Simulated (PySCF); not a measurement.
# C7H8N2+ (doublet): open-shell or spin-flip excitations

Wanted: open-shell or spin-flip excitations for C7H8N2+ (doublet) (`C=Nc1cccc([NH2+])c1`).

Programs: PySCF 2.14.0, with routines of our own; each step states its level. All values are computed. Atoms count from 0.

## Step 1: The system as given

17 atoms, charge 1, multiplicity 2; geometry from: GFN2-xTB.

## Step 2: Open-shell or spin-flip excitations: unrestricted TDA CAM-B3LYP/def2-SVP

What the job is given:

```
{"job": {"kind": "uabs", "xc": "CAM-B3LYP", "basis": "def2-SVP", "nstates": 10, "tda": true}, "charge": 1, "multiplicity": 2}
C      3.137720     0.619902    -0.822281
N      2.007851     0.130973    -0.940200
C      0.844512    -0.122273    -0.348588
C      0.627660    -1.438353     0.165328
C     -0.599867    -1.766826     0.701042
C     -1.629705    -0.843779     0.710457
C     -1.437361     0.465394     0.180074
N     -2.451669     1.344516     0.215413
C     -0.194626     0.805492    -0.352052
H      3.811724     0.600528    -1.672062
H      3.509999     1.072432     0.098619
H      1.432407    -2.155193     0.126804
H     -0.761981    -2.755395     1.100588
H     -2.597284    -1.111162     1.107418
H     -2.343100     2.272985    -0.158540
H     -3.332883     1.102519     0.637965
H     -0.030394     1.790269    -0.759895
```

Level: unrestricted TDA CAM-B3LYP/def2-SVP, vertical, gas phase, core orbitals frozen in the response.

On the command line:

```bash
$ OMP_NUM_THREADS=1 python excited_run.py task.json out
```

One launch serves the whole session: the jobs run in the order shown.

Standard output:

```text
coarse grid: 14688 points
cycle   1  E = -380.1755818463  dE =  2.204e+00  |g| = 2.439e-01  |ddm| = 3.779e+00
cycle   2  E = -380.1987215450  dE = -2.314e-02  |g| = 1.848e-01  |ddm| = 7.021e-01
cycle   3  E = -380.2145073659  dE = -1.579e-02  |g| = 4.049e-02  |ddm| = 2.042e-01
cycle   4  E = -380.2156977545  dE = -1.190e-03  |g| = 1.763e-02  |ddm| = 7.507e-02
cycle   5  E = -380.2159486592  dE = -2.509e-04  |g| = 7.668e-03  |ddm| = 2.435e-02
cycle   6  E = -380.2160804199  dE = -1.318e-04  |g| = 4.219e-03  |ddm| = 2.029e-02
cycle   7  E = -380.2161257227  dE = -4.530e-05  |g| = 2.185e-03  |ddm| = 1.445e-02
cycle   8  E = -380.2161351253  dE = -9.403e-06  |g| = 1.159e-03  |ddm| = 6.628e-03
final grid: 143416 points
cycle   9  E = -380.2846159841  dE = -3.803e-05  |g| = 2.761e-03  |ddm| = 2.175e-02
cycle  10  E = -380.2846162791  dE = -2.949e-07  |g| = 3.190e-03  |ddm| = 6.259e-03
cycle  11  E = -380.2846207326  dE = -4.454e-06  |g| = 7.208e-04  |ddm| = 2.946e-03
cycle  12  E = -380.2846211713  dE = -4.387e-07  |g| = 3.516e-04  |ddm| = 1.028e-03
cycle  13  E = -380.2846214815  dE = -3.102e-07  |g| = 1.993e-04  |ddm| = 1.044e-03
cycle  14  E = -380.2846216876  dE = -2.060e-07  |g| = 1.770e-04  |ddm| = 1.025e-03
cycle  15  E = -380.2846218600  dE = -1.725e-07  |g| = 8.444e-05  |ddm| = 1.398e-03
cycle  16  E = -380.2846218890  dE = -2.900e-08  |g| = 6.199e-05  |ddm| = 4.164e-04
cycle  17  E = -380.2846219142  dE = -2.519e-08  |g| = 4.120e-05  |ddm| = 4.736e-04
cycle  18  E = -380.2846219267  dE = -1.246e-08  |g| = 2.417e-05  |ddm| = 3.958e-04
cycle  19  E = -380.2846219309  dE = -4.194e-09  |g| = 1.021e-05  |ddm| = 2.819e-04
cycle  20  E = -380.2846219313  dE = -4.305e-10  |g| = 6.897e-06  |ddm| = 6.531e-05
converged SCF energy = -380.2846219313

Static polarisability (au): isotropic 113.234, principal 41.442 84.450 213.809

<S^2> of the reference = 0.7863 (exact 0.7500)

Excitations
state   eV       nm        f      <S^2>   main configurations
  1   1.1915   1040.6   0.03504   0.865   Hb->Lb 0.92
  2   3.0403    407.8   0.08870   0.860   H-1b->Lb 0.83
  3   3.8868    319.0   0.00094   2.312   Hb->L+1b 0.34, Ha->La 0.33, H-1a->La 0.11
  4   4.2572    291.2   0.00137   1.595   H-2b->Lb 0.31, Hb->L+2b 0.14, Hb->L+1b 0.14, Ha->L+2a 0.11
  5   4.3325    286.2   0.00112   1.177   H-3b->Lb 0.47, Hb->L+1b 0.19, Ha->L+1a 0.08
  6   4.4449    278.9   0.00240   0.851   H-3b->Lb 0.28, Hb->L+1b 0.23, Ha->La 0.16, H-2b->Lb 0.12
  7   4.6460    266.9   0.02725   1.924   H-2b->Lb 0.23, Ha->L+1a 0.19, Hb->L+2b 0.18, H-3b->Lb 0.09
  8   4.9755    249.2   0.01933   2.104   Ha->L+2a 0.27, Hb->L+3b 0.22, H-2b->Lb 0.11, Ha->L+1a 0.11
  9   5.1838    239.2   0.02299   1.002   H-4b->Lb 0.48, H-1a->L+1a 0.16, H-5b->Lb 0.13, Hb->L+3b 0.08
 10   5.2457    236.4   0.02421   0.889   H-1a->L+2a 0.26, H-4b->Lb 0.19, H-1a->L+1a 0.19, Hb->L+3b 0.16
```

Run time: 3.9 min. Hardware: 1 thread of Intel Xeon at 2.50GHz, shared host; peak memory 0.72 GiB.

Key values:

| quantity | value |
| --- | --- |
| ⟨S²⟩ | 0.786 |

Löwdin spin populations:

C0 -0.01; N1 0.19; C2 0.02; C3 0.40; C4 -0.14; C5 0.40; C6 0.02; N7 0.14; C8 -0.04; H9 0.01; H10 0.02; H11 0.00; H12 0.00; H13 0.00; H14 0.00; H15 0.00; H16 0.00

The fields below are evaluated on a grid from the run's orbitals.

ELF in a plane through or near 15 of the atoms.

Ten even steps from ' ' (0.00) to '@' (1.00):
```
                                                        
                                                        
                              ::::                      
                            ++@@@@%%::                  
                  ##@@@@..  ##@@@@@@::                  
                ..@@@@@@%%..++@@@@**                    
                  ##@@@@##++**--++--..##@@**            
              ..    ::**==--%%==@@**##@@@@@@--          
            ::++++--..**@@##..::==--++@@@@##..          
        --++++**%%++%%----++....%%@@**::..              
      --%%@@%%::%%::%%**--%%==##::====  ....            
      **@@@@@@..####++--**--==@@::==%%**@@@@%%..        
      ::%%%%##++**++::  **%%**++--**--==@@@@%%::        
        ......::--::    @@@@@@--  ##@@##====::          
                      ..@@@@@@  ::@@@@%%..              
                        **%%==  ..%%@@%%..              
                                  ..--..                
                                                        
                                                        
                                                        
```
The map spans 13.4 Å across and 11.0 Å up, centred on the molecule. Atoms in the plane (x, y in Å): C0 (-3.3, -0.6), N1 (-2.2, -0.2), C2 (-0.9, 0.1), C3 (-0.6, 1.5), C4 (0.8, 1.8), C5 (1.8, 0.9), C6 (1.4, -0.5), N7 (2.4, -1.4), C8 (0.1, -0.9), H11 (-1.3, 2.2), H12 (1.0, 2.9), H13 (2.8, 1.2), H14 (2.2, -2.4), H15 (3.4, -1.1), H16 (-0.2, -1.9).

On the surface of density 0.002 e/bohr³ the electrostatic potential runs from 3.17 V near N1 to 5.72 V near H15.

The spin density lies nearest to C3, C5 about 24 % each; N1 13 %; N7 8 %; C4 8 % (beta excess).

## Step 3: Open-shell or spin-flip excitations: unrestricted TDA CAM-B3LYP/def2-SVP in tetrahydrofuran

The job, as its differences from that of step 2:

```diff
@@ -1,2 +1,2 @@
-{"job": {"kind": "uabs", "xc": "CAM-B3LYP", "basis": "def2-SVP", "nstates": 10, "tda": true}, "charge": 1, "multiplicity": 2}
+{"job": {"kind": "uabs", "xc": "CAM-B3LYP", "basis": "def2-SVP", "nstates": 10, "tda": true, "solvent": "tetrahydrofuran", "pol": false}, "charge": 1, "multiplicity": 2}
 C      3.137720     0.619902    -0.822281
```

With the program's defaults for keys left out, this is: unrestricted TDA CAM-B3LYP/def2-SVP, vertical, IEF-PCM tetrahydrofuran (non-equilibrium linear response), core orbitals frozen in the response.

Standard output:

```text
coarse grid: 14688 points
cycle   1  E = -380.2478714977  dE =  2.132e+00  |g| = 2.389e-01  |ddm| = 3.792e+00
cycle   2  E = -380.2709842616  dE = -2.311e-02  |g| = 1.780e-01  |ddm| = 5.861e-01
cycle   3  E = -380.2855385472  dE = -1.455e-02  |g| = 3.958e-02  |ddm| = 1.898e-01
cycle   4  E = -380.2867217547  dE = -1.183e-03  |g| = 1.761e-02  |ddm| = 7.054e-02
cycle   5  E = -380.2869840175  dE = -2.623e-04  |g| = 7.459e-03  |ddm| = 2.290e-02
cycle   6  E = -380.2871378178  dE = -1.538e-04  |g| = 4.343e-03  |ddm| = 2.333e-02
cycle   7  E = -380.2871947239  dE = -5.691e-05  |g| = 2.642e-03  |ddm| = 1.608e-02
cycle   8  E = -380.2872141296  dE = -1.941e-05  |g| = 1.309e-03  |ddm| = 8.982e-03
cycle   9  E = -380.2872251091  dE = -1.098e-05  |g| = 1.481e-03  |ddm| = 7.329e-03
cycle  10  E = -380.2872320791  dE = -6.970e-06  |g| = 8.882e-04  |ddm| = 5.312e-03
final grid: 143416 points
cycle  11  E = -380.3556738179  dE = -4.075e-05  |g| = 2.562e-03  |ddm| = 2.191e-02
cycle  12  E = -380.3556775050  dE = -3.687e-06  |g| = 2.153e-03  |ddm| = 5.346e-03
cycle  13  E = -380.3556803550  dE = -2.850e-06  |g| = 6.587e-04  |ddm| = 2.272e-03
cycle  14  E = -380.3556815597  dE = -1.205e-06  |g| = 5.147e-04  |ddm| = 1.685e-03
cycle  15  E = -380.3556832904  dE = -1.731e-06  |g| = 3.595e-04  |ddm| = 2.795e-03
cycle  16  E = -380.3556855614  dE = -2.271e-06  |g| = 4.200e-04  |ddm| = 5.106e-03
cycle  17  E = -380.3556870155  dE = -1.454e-06  |g| = 1.104e-04  |ddm| = 6.321e-03
cycle  18  E = -380.3556871277  dE = -1.122e-07  |g| = 6.342e-05  |ddm| = 1.659e-03
cycle  19  E = -380.3556871440  dE = -1.633e-08  |g| = 2.179e-05  |ddm| = 6.032e-04
cycle  20  E = -380.3556871457  dE = -1.689e-09  |g| = 1.041e-05  |ddm| = 1.987e-04
cycle  21  E = -380.3556871460  dE = -2.232e-10  |g| = 4.957e-06  |ddm| = 3.165e-05
converged SCF energy = -380.3556871460

<S^2> of the reference = 0.7856 (exact 0.7500)

Excitations
state   eV       nm        f      <S^2>   main configurations
  1   1.1455   1082.4   0.04212   0.869   Hb->Lb 0.93
  2   3.0347    408.6   0.10355   0.851   H-1b->Lb 0.85
  3   3.8386    323.0   0.00076   2.443   Hb->L+1b 0.40, Ha->La 0.37
  4   4.2403    292.4   0.00387   1.562   H-2b->Lb 0.26, Hb->L+2b 0.16, Hb->L+1b 0.13, H-1a->L+2a 0.12
  5   4.3185    287.1   0.00221   1.137   Hb->L+1b 0.28, H-3b->Lb 0.24, Ha->L+1a 0.16, Ha->La 0.12
  6   4.4409    279.2   0.00184   0.834   H-3b->Lb 0.44, H-2b->Lb 0.21, Ha->La 0.12, Hb->L+1b 0.08
  7   4.6285    267.9   0.03499   1.821   H-2b->Lb 0.25, Hb->L+2b 0.16, Ha->L+1a 0.13, H-3b->Lb 0.12
  8   4.9608    249.9   0.03200   2.231   Ha->L+2a 0.39, Hb->L+3b 0.21
  9   5.1422    241.1   0.02726   0.970   H-4b->Lb 0.47, H-5b->Lb 0.18, H-1a->L+1a 0.15
 10   5.2094    238.0   0.04415   0.903   H-1a->L+1a 0.25, H-1a->L+2a 0.18, Hb->L+3b 0.15, H-4b->Lb 0.15
```

Run time: 2.5 min. Hardware: 1 thread of Intel Xeon at 2.50GHz, shared host; peak memory 0.87 GiB.

Key values:

| quantity | value |
| --- | --- |
| ⟨S²⟩ | 0.786 |

## Step 4: Open-shell or spin-flip excitations: unrestricted TDDFT CAM-B3LYP/ANO-RCC-VDZP in dichloromethane

The job, as its differences from that of step 3:

```diff
@@ -1,2 +1,2 @@
-{"job": {"kind": "uabs", "xc": "CAM-B3LYP", "basis": "def2-SVP", "nstates": 10, "tda": true, "solvent": "tetrahydrofuran", "pol": false}, "charge": 1, "multiplicity": 2}
+{"job": {"kind": "uabs", "xc": "CAM-B3LYP", "basis": "ANO-RCC-VDZP", "nstates": 25, "tda": false, "solvent": "dichloromethane", "scf": {"aux": "def2-universal-jkfit", "level_shift": 0.1, "fallback": true}}, "charge": 1, "multiplicity": 2}
 C      3.137720     0.619902    -0.822281
```

Level: unrestricted TDDFT CAM-B3LYP/ANO-RCC-VDZP, vertical, IEF-PCM dichloromethane (non-equilibrium linear response), core orbitals frozen in the response.

Standard output:

```text
final grid: 143416 points
cycle   1  E = -380.6941040061  dE =  2.215e+00  |g| = 2.740e-01  |ddm| = 4.317e+00
cycle   2  E = -380.7318531506  dE = -3.775e-02  |g| = 1.683e-01  |ddm| = 3.974e-01
cycle   3  E = -380.7445425337  dE = -1.269e-02  |g| = 3.975e-02  |ddm| = 1.474e-01
cycle   4  E = -380.7456838119  dE = -1.141e-03  |g| = 2.176e-02  |ddm| = 6.462e-02
cycle   5  E = -380.7461043636  dE = -4.206e-04  |g| = 8.652e-03  |ddm| = 3.121e-02
cycle   6  E = -380.7462874743  dE = -1.831e-04  |g| = 5.444e-03  |ddm| = 2.482e-02
cycle   7  E = -380.7463887231  dE = -1.012e-04  |g| = 3.099e-03  |ddm| = 2.248e-02
cycle   8  E = -380.7464292402  dE = -4.052e-05  |g| = 1.772e-03  |ddm| = 1.530e-02
cycle   9  E = -380.7464470618  dE = -1.782e-05  |g| = 1.473e-03  |ddm| = 9.891e-03
cycle  10  E = -380.7464592027  dE = -1.214e-05  |g| = 1.135e-03  |ddm| = 8.129e-03
cycle  11  E = -380.7464736112  dE = -1.441e-05  |g| = 8.206e-04  |ddm| = 1.210e-02
cycle  12  E = -380.7464818447  dE = -8.233e-06  |g| = 6.849e-04  |ddm| = 8.722e-03
cycle  13  E = -380.7464876204  dE = -5.776e-06  |g| = 5.764e-04  |ddm| = 7.541e-03
cycle  14  E = -380.7464927823  dE = -5.162e-06  |g| = 5.669e-04  |ddm| = 8.939e-03
cycle  15  E = -380.7464957030  dE = -2.921e-06  |g| = 3.598e-04  |ddm| = 6.532e-03
cycle  16  E = -380.7464974283  dE = -1.725e-06  |g| = 3.946e-04  |ddm| = 6.075e-03
cycle  17  E = -380.7464980244  dE = -5.961e-07  |g| = 1.826e-04  |ddm| = 2.698e-03
cycle  18  E = -380.7464983975  dE = -3.732e-07  |g| = 2.090e-04  |ddm| = 3.067e-03
cycle  19  E = -380.7464985295  dE = -1.320e-07  |g| = 1.174e-04  |ddm| = 1.509e-03
cycle  20  E = -380.7464985700  dE = -4.042e-08  |g| = 5.691e-05  |ddm| = 7.632e-04
cycle  21  E = -380.7464985859  dE = -1.598e-08  |g| = 3.784e-05  |ddm| = 3.896e-04
cycle  22  E = -380.7464985916  dE = -5.679e-09  |g| = 3.084e-05  |ddm| = 1.616e-04
cycle  23  E = -380.7464986009  dE = -9.284e-09  |g| = 2.744e-05  |ddm| = 4.568e-04
cycle  24  E = -380.7464986038  dE = -2.899e-09  |g| = 1.790e-05  |ddm| = 2.427e-04
cycle  25  E = -380.7464986047  dE = -8.605e-10  |g| = 7.541e-06  |ddm| = 1.013e-04
level shift removed, Fock matrix diagonalised once more
converged SCF energy = -380.7464986047

Static polarisability (au): isotropic 171.055, principal 53.366 114.401 345.398

<S^2> of the reference = 0.7847 (exact 0.7500)

Excitations
state   eV       nm        f      <S^2>   main configurations
  1   0.9771   1268.9   0.03807   0.888   Hb->Lb 0.96
  2   2.8706    431.9   0.09822   0.856   H-1b->Lb 0.88
  3   3.8173    324.8   0.00096   2.417   Ha->La 0.40, Hb->L+1b 0.36
  4   4.0798    303.9   0.00157   1.968   Hb->L+2b 0.15, H-2b->Lb 0.15, Ha->L+1a 0.15, H-1a->L+2a 0.14
  5   4.3068    287.9   0.00130   0.936   Hb->L+1b 0.37, H-3b->Lb 0.16, Ha->La 0.14, H-2b->Lb 0.13
  6   4.4206    280.5   0.00178   0.828   H-3b->Lb 0.39, H-2b->Lb 0.21, Ha->La 0.13, Hb->L+1b 0.11
  7   4.4976    275.7   0.03602   1.649   H-2b->Lb 0.27, H-3b->Lb 0.20, Ha->L+1a 0.10, Hb->L+2b 0.08
  8   4.8444    255.9   0.04259   2.298   Ha->L+2a 0.29, Hb->L+4b 0.12, Ha->L+1a 0.10
  9   4.9965    248.1   0.00136   2.626   H-3a->La 0.26, H-2b->L+1b 0.17, H-3b->L+1b 0.17
 10   5.0906    243.6   0.05307   1.026   H-4b->Lb 0.26, H-1a->L+1a 0.26, H-5b->Lb 0.10, H-1a->L+2a 0.09
 11   5.1613    240.2   0.02508   0.853   H-4b->Lb 0.33, H-1a->L+2a 0.17, H-5b->Lb 0.13, H-1a->L+1a 0.10
 12   5.3548    231.5   0.08593   0.913   H-5b->Lb 0.30, H-1a->La 0.13, Hb->L+2b 0.12, H-1a->L+2a 0.12
 13   5.4023    229.5   0.03733   0.872   H-5b->Lb 0.41, H-4b->Lb 0.28
 14   5.8100    213.4   0.34118   1.195   H-6b->Lb 0.28, Hb->L+2b 0.20, Hb->L+4b 0.12, H-1a->La 0.12
 15   5.9894    207.0   0.09863   1.062   Ha->L+2a 0.26, Hb->L+2b 0.20, Hb->L+3b 0.11, Hb->L+4b 0.10
 16   6.0456    205.1   0.01445   1.280   H-1a->La 0.43, H-1a->L+1a 0.27, H-6b->Lb 0.09
 17   6.1784    200.7   0.12841   1.501   Hb->L+3b 0.47, H-6b->Lb 0.12, H-1a->L+2a 0.12
 18   6.2811    197.4   0.35639   1.669   Hb->L+4b 0.33, Hb->L+3b 0.12, H-6b->Lb 0.10, Ha->L+1a 0.10
 19   6.5578    189.1   0.04276   1.205   H-1a->L+3a 0.58, Ha->L+3a 0.17
 20   6.5915    188.1   0.02870   2.251   H-1b->L+2b 0.23, H-2a->L+2a 0.14, H-1b->L+3b 0.12, Ha->L+2a 0.08
 21   6.7593    183.4   0.01624   1.500   Ha->L+3a 0.50, H-1a->L+3a 0.13, Ha->L+4a 0.11
 22   6.8879    180.0   0.06639   1.581   Hb->L+5b 0.67
 23   6.9357    178.8   0.00279   2.056   H-1b->L+1b 0.54, H-3b->L+1b 0.10, H-2b->L+1b 0.09
 24   6.9741    177.8   0.00018   0.859   H-7b->Lb 0.91
 25   7.1970    172.3   0.00452   1.926   Hb->L+6b 0.63, Hb->L+5b 0.08
```

Run time: 6.5 min. Hardware: 1 thread of Intel Xeon at 2.50GHz, shared host; peak memory 0.88 GiB.

In short:

| quantity | value |
| --- | --- |
| ⟨S²⟩ | 0.785 |

## Step 5: Summary of results

| quantity | value |
| --- | --- |
| lowest and brightest state of nearly pure spin, of 10 (step 2, unrestricted TDA CAM-B3LYP/def2-SVP) | 1.19 eV; 3.04 eV, f = 0.089 |
| lowest and brightest state of nearly pure spin, of 10 (step 3, unrestricted TDA CAM-B3LYP/def2-SVP in tetrahydrofuran) | 1.15 eV; 3.03 eV, f = 0.104 |
| lowest and brightest state of nearly pure spin, of 25 (step 4, unrestricted TDDFT CAM-B3LYP/ANO-RCC-VDZP in dichloromethane) | 0.98 eV; 2.87 eV, f = 0.098 |

In words: States whose ⟨S²⟩ lies well above the reference's are mixtures of spin states, an artefact of the unrestricted response, and are left out of the summary. The lowest state of nearly pure spin runs from 0.98 to 1.19 eV over the runs.
